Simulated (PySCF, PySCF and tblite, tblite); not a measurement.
# CH15NOSi5: conformers and averaged spectra, part 2 of 3

PySCF and tblite. Atoms count from 0. The steps go on from the part before.

### Step 3. GFN2-xTB relaxation, conformer 3

Job settings and geometry (Å):

```
{"job": {"xc": "GFN2-xTB", "basis": "xTB", "kind": "relax"}, "charge": 0, "multiplicity": 1}
O      0.159500     2.042100     0.638500
Si    -0.656400     0.680600     0.103400
Si    -2.560000     1.345700    -1.110000
Si    -1.652800    -0.370700     1.984000
N      0.553100    -0.195600    -0.746000
Si    -0.031200    -1.720100    -1.281800
C      1.991600     0.188900    -0.807700
Si     3.043200    -0.370200     0.665700
H     -0.358700     2.693800     1.144700
H     -2.164100     2.030200    -2.366100
H     -3.413200     0.163000    -1.432800
H     -3.351800     2.297900    -0.274000
H     -2.490100    -1.519500     1.541800
H     -2.499100     0.617300     2.694200
H     -0.599800    -0.859800     2.920200
H      0.961500    -2.274800    -2.214300
H     -1.333300    -1.564200    -1.950300
H     -0.143300    -2.608300    -0.098200
H      2.447800    -0.213900    -1.711900
H      2.095000     1.276000    -0.899300
H      3.042900    -1.854800     0.746700
H      2.506600     0.150800     1.951700
H      4.448100     0.092400     0.511600
```

Standard output:

```text
step      E/eV     max force
  0    -693.37298    1.659
  1    -693.47013    0.569
  2    -693.52136    0.577
  3    -693.55959    0.523
  4    -693.59298    0.547
  5    -693.61871    0.337
  6    -693.63575    0.301
  7    -693.65075    0.314
  8    -693.66615    0.349
  9    -693.68058    0.304
 10    -693.69203    0.259
 11    -693.70022    0.200
 12    -693.70739    0.196
 13    -693.71488    0.219
 14    -693.72220    0.182
 15    -693.72818    0.177
 16    -693.73279    0.137
 17    -693.73640    0.145
 18    -693.73921    0.109
 19    -693.74156    0.151
 20    -693.74378    0.150
 21    -693.74612    0.127
 22    -693.74865    0.141
 23    -693.75122    0.116
 24    -693.75379    0.135
 25    -693.75653    0.134
 26    -693.75935    0.114
 27    -693.76165    0.106
 28    -693.76330    0.087
 29    -693.76474    0.102
 30    -693.76628    0.098
 31    -693.76774    0.081
 32    -693.76883    0.060
 33    -693.76958    0.066
 34    -693.77031    0.074
 35    -693.77124    0.063
 36    -693.77248    0.077
 37    -693.77412    0.083
 38    -693.77617    0.129
 39    -693.77841    0.140
 40    -693.78043    0.100
 41    -693.78204    0.091
 42    -693.78347    0.106
 43    -693.78507    0.095
 44    -693.78676    0.091
 45    -693.78820    0.073
 46    -693.78927    0.087
 47    -693.79016    0.095
 48    -693.79105    0.074
 49    -693.79187    0.076
 50    -693.79250    0.056
 51    -693.79300    0.057
 52    -693.79352    0.061
 53    -693.79408    0.057
 54    -693.79465    0.054
 55    -693.79515    0.043
 56    -693.79551    0.040
 57    -693.79574    0.031
 58    -693.79574    0.031
 59    -693.79584    0.030
 60    -693.79613    0.039
 61    -693.79631    0.050
 62    -693.79672    0.050
 63    -693.79697    0.041
 64    -693.79716    0.038
 65    -693.79733    0.033
 66    -693.79758    0.049
 67    -693.79789    0.047
 68    -693.79819    0.044
 69    -693.79843    0.046
 70    -693.79869    0.043
 71    -693.79901    0.046
 72    -693.79940    0.045
 73    -693.79979    0.052
 74    -693.80014    0.048
 75    -693.80053    0.051
 76    -693.80101    0.057
 77    -693.80155    0.061
 78    -693.80202    0.048
 79    -693.80236    0.034
 80    -693.80261    0.030
 81    -693.80280    0.025
 82    -693.80298    0.033
 83    -693.80321    0.038
 84    -693.80350    0.040
 85    -693.80386    0.043
 86    -693.80418    0.046
 87    -693.80443    0.044
 88    -693.80466    0.040
 89    -693.80493    0.039
 90    -693.80526    0.036
 91    -693.80559    0.038
 92    -693.80585    0.036
 93    -693.80606    0.033
 94    -693.80629    0.032
 95    -693.80658    0.035
 96    -693.80690    0.037
 97    -693.80716    0.048
 98    -693.80734    0.036
 99    -693.80763    0.042
100    -693.80801    0.042
101    -693.80858    0.047
102    -693.80890    0.042
103    -693.80924    0.038
104    -693.80951    0.039
105    -693.80980    0.035
106    -693.81006    0.033
107    -693.81031    0.035
108    -693.81058    0.035
109    -693.81082    0.038
110    -693.81102    0.030
111    -693.81118    0.025
112    -693.81136    0.034
113    -693.81155    0.042
114    -693.81181    0.041
115    -693.81205    0.037
116    -693.81225    0.034
117    -693.81245    0.037
118    -693.81267    0.044
119    -693.81285    0.032
120    -693.81294    0.020
121    -693.81297    0.021
122    -693.81304    0.019
123    -693.81312    0.017
124    -693.81325    0.019
125    -693.81334    0.014
126    -693.81341    0.015
127    -693.81345    0.015
128    -693.81352    0.016
129    -693.81362    0.016
130    -693.81371    0.017
131    -693.81378    0.017
132    -693.81383    0.016
133    -693.81389    0.015
134    -693.81396    0.015
135    -693.81401    0.013
136    -693.81405    0.011
137    -693.81409    0.016
138    -693.81413    0.016
139    -693.81416    0.011
140    -693.81419    0.009
141    -693.81421    0.007
142    -693.81422    0.010
143    -693.81424    0.011
144    -693.81426    0.008
145    -693.81427    0.008
146    -693.81429    0.007
147    -693.81430    0.009
148    -693.81432    0.009
149    -693.81434    0.009
150    -693.81436    0.009
151    -693.81438    0.012
152    -693.81440    0.011
153    -693.81441    0.007
154    -693.81442    0.005
155    -693.81443    0.005
156    -693.81444    0.007
157    -693.81445    0.009
158    -693.81447    0.009
159    -693.81449    0.006
160    -693.81450    0.008
161    -693.81451    0.010
162    -693.81452    0.011
163    -693.81453    0.011
164    -693.81455    0.010
165    -693.81456    0.010
166    -693.81457    0.009
167    -693.81457    0.009
168    -693.81458    0.008
169    -693.81459    0.008
170    -693.81460    0.008
171    -693.81462    0.007
172    -693.81463    0.007
173    -693.81464    0.006
174    -693.81464    0.006
175    -693.81465    0.005
176    -693.81465    0.006
177    -693.81466    0.004
```

Relaxing gained 0.442 eV and moved the atoms by 0.42 Å on average (rms).

GFN2-xTB relaxation, conformer 4:

Job settings and geometry (Å):

```
{"job": {"xc": "GFN2-xTB", "basis": "xTB", "kind": "relax"}, "charge": 0, "multiplicity": 1}
O     -0.518400    -0.693800     1.853900
Si    -0.911800    -0.108100     0.333000
Si    -1.597300     2.173700     0.530300
Si    -2.984200    -0.964200    -0.439700
N      0.524500    -0.311500    -0.581800
Si     0.643100    -1.926300    -1.169000
C      1.667200     0.645100    -0.646300
Si     2.944800     0.494000     0.747500
H      0.202800    -0.254100     2.329200
H     -1.949800     2.706300    -0.816100
H     -2.774300     2.281000     1.443200
H     -0.466200     2.946900     1.088400
H     -4.073800    -0.630300     0.537500
H     -2.885600    -2.452300    -0.565800
H     -3.297600    -0.377400    -1.760800
H      1.919700    -2.014800    -1.902200
H     -0.464900    -2.190000    -2.100300
H      0.681900    -2.880300    -0.031700
H      2.194200     0.534700    -1.593400
H      1.302200     1.676000    -0.645200
H      3.980400     1.541600     0.602100
H      3.586600    -0.845300     0.723600
H      2.272000     0.676100     2.073700
```

Standard output:

```text
step      E/eV     max force
  0    -693.16872    2.268
  1    -693.30562    0.960
  2    -693.38946    0.691
  3    -693.43802    0.691
  4    -693.48329    0.824
  5    -693.52604    0.496
  6    -693.54820    0.492
  7    -693.57045    0.387
  8    -693.59164    0.447
  9    -693.61070    0.386
 10    -693.62729    0.344
 11    -693.64147    0.337
 12    -693.65468    0.275
 13    -693.66604    0.252
 14    -693.67462    0.169
 15    -693.68110    0.190
 16    -693.68689    0.165
 17    -693.69266    0.174
 18    -693.69764    0.142
 19    -693.70125    0.155
 20    -693.70413    0.158
 21    -693.70707    0.135
 22    -693.71036    0.159
 23    -693.71388    0.138
 24    -693.71762    0.157
 25    -693.72193    0.184
 26    -693.72721    0.165
 27    -693.73284    0.161
 28    -693.73729    0.145
 29    -693.74028    0.127
 30    -693.74288    0.129
 31    -693.74561    0.146
 32    -693.74813    0.147
 33    -693.75010    0.085
 34    -693.75159    0.098
 35    -693.75316    0.088
 36    -693.75518    0.151
 37    -693.75764    0.164
 38    -693.76015    0.127
 39    -693.76231    0.119
 40    -693.76409    0.080
 41    -693.76577    0.096
 42    -693.76759    0.091
 43    -693.76942    0.097
 44    -693.77078    0.074
 45    -693.77154    0.063
 46    -693.77207    0.054
 47    -693.77267    0.056
 48    -693.77334    0.060
 49    -693.77397    0.054
 50    -693.77444    0.040
 51    -693.77482    0.056
 52    -693.77522    0.060
 53    -693.77566    0.048
 54    -693.77610    0.055
 55    -693.77649    0.045
 56    -693.77684    0.051
 57    -693.77721    0.049
 58    -693.77768    0.053
 59    -693.77832    0.052
 60    -693.77918    0.075
 61    -693.78013    0.083
 62    -693.78091    0.052
 63    -693.78145    0.052
 64    -693.78192    0.046
 65    -693.78262    0.086
 66    -693.78368    0.112
 67    -693.78491    0.095
 68    -693.78592    0.059
 69    -693.78654    0.059
 70    -693.78700    0.054
 71    -693.78749    0.066
 72    -693.78801    0.055
 73    -693.78846    0.049
 74    -693.78884    0.044
 75    -693.78917    0.038
 76    -693.78917    0.038
 77    -693.78930    0.031
 78    -693.78958    0.037
 79    -693.78970    0.044
 80    -693.78995    0.036
 81    -693.79008    0.026
 82    -693.79023    0.027
 83    -693.79043    0.041
 84    -693.79071    0.053
 85    -693.79093    0.039
 86    -693.79108    0.022
 87    -693.79119    0.024
 88    -693.79136    0.041
 89    -693.79162    0.052
 90    -693.79193    0.045
 91    -693.79220    0.038
 92    -693.79240    0.037
 93    -693.79260    0.036
 94    -693.79283    0.044
 95    -693.79309    0.045
 96    -693.79336    0.044
 97    -693.79364    0.051
 98    -693.79392    0.064
 99    -693.79419    0.054
100    -693.79442    0.041
101    -693.79465    0.039
102    -693.79490    0.040
103    -693.79514    0.049
104    -693.79533    0.037
105    -693.79548    0.038
106    -693.79565    0.036
107    -693.79587    0.031
108    -693.79615    0.035
109    -693.79642    0.031
110    -693.79666    0.041
111    -693.79689    0.038
112    -693.79711    0.031
113    -693.79732    0.036
114    -693.79751    0.033
115    -693.79768    0.031
116    -693.79788    0.034
117    -693.79813    0.036
118    -693.79843    0.035
119    -693.79870    0.035
120    -693.79894    0.039
121    -693.79922    0.053
122    -693.79958    0.055
123    -693.80002    0.064
124    -693.80055    0.074
125    -693.80105    0.052
126    -693.80131    0.044
127    -693.80162    0.047
128    -693.80190    0.046
129    -693.80217    0.053
130    -693.80241    0.046
131    -693.80265    0.049
132    -693.80292    0.039
133    -693.80314    0.032
134    -693.80335    0.039
135    -693.80358    0.043
136    -693.80391    0.045
137    -693.80426    0.044
138    -693.80456    0.037
139    -693.80479    0.045
140    -693.80505    0.048
141    -693.80543    0.038
142    -693.80581    0.044
143    -693.80621    0.053
144    -693.80653    0.043
145    -693.80681    0.040
146    -693.80707    0.035
147    -693.80729    0.051
148    -693.80754    0.048
149    -693.80778    0.036
150    -693.80804    0.038
151    -693.80823    0.031
152    -693.80843    0.028
153    -693.80854    0.023
154    -693.80863    0.021
155    -693.80870    0.026
156    -693.80881    0.022
157    -693.80894    0.025
158    -693.80906    0.026
159    -693.80916    0.028
160    -693.80924    0.025
161    -693.80932    0.015
162    -693.80939    0.017
163    -693.80951    0.020
164    -693.80963    0.026
165    -693.80975    0.023
166    -693.80984    0.023
167    -693.80992    0.022
168    -693.81002    0.027
169    -693.81013    0.024
170    -693.81021    0.019
171    -693.81027    0.018
172    -693.81032    0.023
173    -693.81037    0.024
174    -693.81043    0.016
175    -693.81049    0.010
176    -693.81051    0.014
177    -693.81056    0.019
178    -693.81060    0.016
179    -693.81065    0.015
180    -693.81069    0.015
181    -693.81073    0.011
182    -693.81075    0.009
183    -693.81076    0.007
184    -693.81077    0.008
185    -693.81078    0.012
186    -693.81080    0.012
187    -693.81082    0.009
188    -693.81084    0.008
189    -693.81085    0.008
190    -693.81087    0.012
191    -693.81089    0.011
192    -693.81091    0.010
193    -693.81093    0.009
194    -693.81095    0.009
195    -693.81097    0.012
196    -693.81098    0.010
197    -693.81100    0.008
198    -693.81101    0.007
199    -693.81103    0.007
200    -693.81104    0.008
201    -693.81105    0.007
202    -693.81106    0.010
203    -693.81107    0.012
204    -693.81108    0.009
205    -693.81109    0.008
206    -693.81110    0.008
207    -693.81112    0.010
208    -693.81113    0.012
209    -693.81115    0.013
210    -693.81116    0.009
211    -693.81117    0.005
212    -693.81118    0.006
213    -693.81119    0.009
214    -693.81120    0.010
215    -693.81121    0.008
216    -693.81122    0.006
217    -693.81122    0.005
218    -693.81123    0.005
219    -693.81123    0.005
220    -693.81124    0.007
221    -693.81124    0.007
222    -693.81125    0.004
223    -693.81125    0.004
224    -693.81126    0.004
```

Relaxing gained 0.643 eV and moved the atoms by 0.57 Å on average (rms).

### Step 4. Shieldings, conformer 1: PBE0/6-31G*

Job settings and geometry (Å):

```
{"job": {"xc": "PBE0", "basis": "6-31G*", "kind": "nmr", "pop": true}, "charge": 0, "multiplicity": 1}
O     -0.872867    -0.141881    -2.003742
Si    -1.051658     0.057671    -0.382812
Si    -2.763312    -1.458326    -0.006041
Si    -1.246240     2.316339     0.123749
N      0.431484    -0.515230     0.381977
Si     0.686288    -0.552362     2.085462
C      1.525265    -0.982171    -0.459624
Si     2.683341     0.414141    -1.042565
H     -0.182293     0.285945    -2.504126
H     -2.703726    -2.729088    -0.742009
H     -2.863088    -1.830275     1.412038
H     -4.058872    -0.861231    -0.359020
H     -2.282188     2.528820     1.141594
H     -1.655263     3.132456    -1.031069
H     -0.028981     2.970017     0.627019
H      1.797472     0.332157     2.462376
H      1.017099    -1.923564     2.490265
H     -0.569970    -0.093003     2.673125
H      2.105818    -1.727536     0.091318
H      1.105292    -1.503276    -1.325539
H      1.909590     1.417109    -1.790355
H      3.688799    -0.174288    -1.931188
H      3.323258     1.064560     0.099244
```

Standard output:

```text
coarse grid: 20656 points
cycle   1  E = -1623.6786485747  dE =  3.764e-01  |g| = 7.582e-01  |ddm| = 4.143e+00
cycle   2  E = -1623.5010904755  dE =  1.776e-01  |g| = 1.193e+00  |ddm| = 2.069e+00
cycle   3  E = -1623.7937185971  dE = -2.926e-01  |g| = 6.629e-02  |ddm| = 1.500e+00
cycle   4  E = -1623.7947685299  dE = -1.050e-03  |g| = 2.376e-02  |ddm| = 1.297e-01
cycle   5  E = -1623.7948950859  dE = -1.266e-04  |g| = 1.183e-02  |ddm| = 3.950e-02
cycle   6  E = -1623.7949263239  dE = -3.124e-05  |g| = 2.613e-03  |ddm| = 1.584e-02
cycle   7  E = -1623.7949280086  dE = -1.685e-06  |g| = 4.944e-04  |ddm| = 3.534e-03
final grid: 173624 points
cycle   8  E = -1623.6883633895  dE = -1.460e-05  |g| = 6.531e-03  |ddm| = 2.066e-02
cycle   9  E = -1623.6883488900  dE =  1.450e-05  |g| = 1.024e-02  |ddm| = 1.710e-02
cycle  10  E = -1623.6883736747  dE = -2.478e-05  |g| = 8.497e-04  |ddm| = 1.114e-02
cycle  11  E = -1623.6883738411  dE = -1.664e-07  |g| = 1.477e-04  |ddm| = 9.994e-04
cycle  12  E = -1623.6883738463  dE = -5.169e-09  |g| = 2.992e-05  |ddm| = 1.840e-04
cycle  13  E = -1623.6883738465  dE = -2.728e-10  |g| = 8.665e-06  |ddm| = 5.707e-05
converged SCF energy = -1623.6883738465

GIAO shielding tensors (ppm)
atom      isotropic    diamagn.    paramagn.     s11        s22        s33       span
  0 O      291.029     392.880    -101.851    254.710    286.505    331.872     77.162
  1 Si     384.547     880.370    -495.823    349.466    399.318    404.857     55.391
  2 Si     499.682     883.258    -383.576    481.930    495.898    521.218     39.289
  3 Si     497.460     884.687    -387.227    473.525    505.493    513.363     39.837
  4 N      262.534     325.825     -63.291    227.010    272.665    287.927     60.917
  5 Si     446.875     885.226    -438.351    398.783    441.065    500.776    101.993
  6 C      168.267     244.901     -76.634    142.342    159.740    202.719     60.377
  7 Si     463.898     883.129    -419.231    433.968    464.786    492.940     58.972
  8 H       30.702      31.710      -1.008     22.779     27.707     41.622     18.842
  9 H       28.667      30.458      -1.791     25.420     26.880     33.700      8.280
 10 H       28.899      30.961      -2.062     25.301     27.942     33.455      8.154
 11 H       28.828      29.805      -0.977     25.578     26.684     34.224      8.646
 12 H       28.798      31.201      -2.403     25.817     26.782     33.795      7.978
 13 H       28.693      30.822      -2.130     25.580     26.607     33.891      8.311
 14 H       28.884      32.614      -3.730     25.580     28.248     32.823      7.243
 15 H       27.428      32.162      -4.733     23.470     26.089     32.726      9.256
 16 H       27.699      31.487      -3.788     23.960     25.570     33.567      9.607
 17 H       27.561      32.971      -5.410     24.052     26.944     31.687      7.635
 18 H       29.988      30.975      -0.986     24.773     29.402     35.791     11.018
 19 H       28.871      31.384      -2.513     24.063     28.733     33.816      9.753
 20 H       28.567      32.404      -3.837     24.878     29.007     31.816      6.938
 21 H       28.404      29.711      -1.307     25.040     25.596     34.577      9.537
 22 H       28.048      31.090      -3.042     24.572     26.991     32.582      8.010
```

Wall time 58 s (1 thread of Arm Neoverse N1, shared host); peak memory 0.87 GiB.

This run: HOMO -6.19 eV, LUMO -0.71 eV; dipole 1.85 D.

### Step 5. Shieldings, conformer 2: PBE0/6-31G*

Job settings and geometry (Å):

```
{"job": {"xc": "PBE0", "basis": "6-31G*", "kind": "nmr", "pop": false}, "charge": 0, "multiplicity": 1}
O     -0.450608     2.165683     0.084033
Si    -0.907761     0.590082     0.181482
Si    -2.951611     0.302234    -0.878570
Si    -0.691070     0.247880     2.464230
N      0.263065    -0.359971    -0.733559
Si     0.157423    -2.072270    -0.914792
C      1.532785     0.251697    -1.103580
Si     2.806615     0.407396     0.308333
H     -0.383985     2.637736    -0.741973
H     -3.796689    -0.622710    -0.115788
H     -3.714646     1.558485    -0.961354
H     -2.921207    -0.200028    -2.258771
H     -0.178508     1.378306     3.247962
H      0.168101    -0.891935     2.817006
H     -2.013111    -0.052964     3.036541
H     -1.229064    -2.409125    -0.598357
H      1.079218    -2.784252    -0.019769
H      0.503231    -2.389305    -2.304551
H      1.970590    -0.329269    -1.920619
H      1.335812     1.248391    -1.512304
H      2.321062     1.333852     1.330434
H      4.039523     0.924361    -0.297184
H      3.056081    -0.907291     0.901229
```

Standard output:

```text
coarse grid: 20656 points
cycle   1  E = -1623.6767506076  dE =  3.808e-01  |g| = 7.581e-01  |ddm| = 4.143e+00
cycle   2  E = -1623.5002333587  dE =  1.765e-01  |g| = 1.192e+00  |ddm| = 2.125e+00
cycle   3  E = -1623.7920159657  dE = -2.918e-01  |g| = 6.711e-02  |ddm| = 1.534e+00
cycle   4  E = -1623.7930749393  dE = -1.059e-03  |g| = 2.463e-02  |ddm| = 1.286e-01
cycle   5  E = -1623.7932010424  dE = -1.261e-04  |g| = 1.287e-02  |ddm| = 4.108e-02
cycle   6  E = -1623.7932382700  dE = -3.723e-05  |g| = 2.520e-03  |ddm| = 1.745e-02
cycle   7  E = -1623.7932398680  dE = -1.598e-06  |g| = 4.866e-04  |ddm| = 3.493e-03
final grid: 173624 points
cycle   8  E = -1623.6866132627  dE = -1.637e-05  |g| = 6.748e-03  |ddm| = 2.313e-02
cycle   9  E = -1623.6865975986  dE =  1.566e-05  |g| = 1.060e-02  |ddm| = 1.853e-02
cycle  10  E = -1623.6866243238  dE = -2.673e-05  |g| = 8.963e-04  |ddm| = 1.195e-02
cycle  11  E = -1623.6866245058  dE = -1.820e-07  |g| = 1.674e-04  |ddm| = 1.039e-03
cycle  12  E = -1623.6866245124  dE = -6.610e-09  |g| = 3.061e-05  |ddm| = 2.026e-04
cycle  13  E = -1623.6866245127  dE = -2.751e-10  |g| = 8.344e-06  |ddm| = 5.457e-05
converged SCF energy = -1623.6866245127

GIAO shielding tensors (ppm)
atom      isotropic    diamagn.    paramagn.     s11        s22        s33       span
  0 O      289.155     392.150    -102.995    253.863    289.077    324.525     70.662
  1 Si     386.935     880.278    -493.343    356.111    392.865    411.828     55.717
  2 Si     494.087     883.497    -389.410    467.085    504.030    511.146     44.060
  3 Si     495.219     884.302    -389.083    472.209    496.674    516.775     44.566
  4 N      253.582     325.470     -71.889    225.708    263.256    271.781     46.073
  5 Si     445.969     885.189    -439.220    397.488    437.159    503.261    105.773
  6 C      166.003     243.658     -77.656    142.136    156.807    199.065     56.930
  7 Si     467.334     882.707    -415.373    445.306    463.722    492.973     47.667
  8 H       30.831      30.852      -0.021     23.751     26.565     42.177     18.426
  9 H       28.715      30.916      -2.201     25.698     26.798     33.650      7.953
 10 H       28.746      30.120      -1.374     25.338     26.819     34.082      8.745
 11 H       28.861      31.215      -2.354     25.371     27.788     33.425      8.054
 12 H       28.552      31.008      -2.456     25.540     26.619     33.498      7.958
 13 H       28.844      32.388      -3.544     25.620     28.137     32.774      7.154
 14 H       28.757      30.799      -2.042     25.371     26.884     34.017      8.646
 15 H       27.682      32.993      -5.311     23.763     27.592     31.689      7.926
 16 H       27.450      32.095      -4.645     23.525     26.153     32.671      9.146
 17 H       27.712      31.456      -3.744     24.049     25.486     33.599      9.550
 18 H       29.896      30.975      -1.079     24.728     29.464     35.497     10.770
 19 H       29.443      31.718      -2.275     24.114     29.244     34.972     10.858
 20 H       28.060      31.598      -3.538     24.171     28.611     31.397      7.225
 21 H       28.514      29.631      -1.117     25.140     25.802     34.599      9.459
 22 H       28.131      31.227      -3.096     24.864     27.070     32.458      7.593
```

Wall time 51 s (1 thread of Arm Neoverse N1, shared host); peak memory 0.89 GiB.

Key values: HOMO -6.23 eV, LUMO -0.68 eV; dipole 2.15 D.

(Part 2 of 3 ends here.)
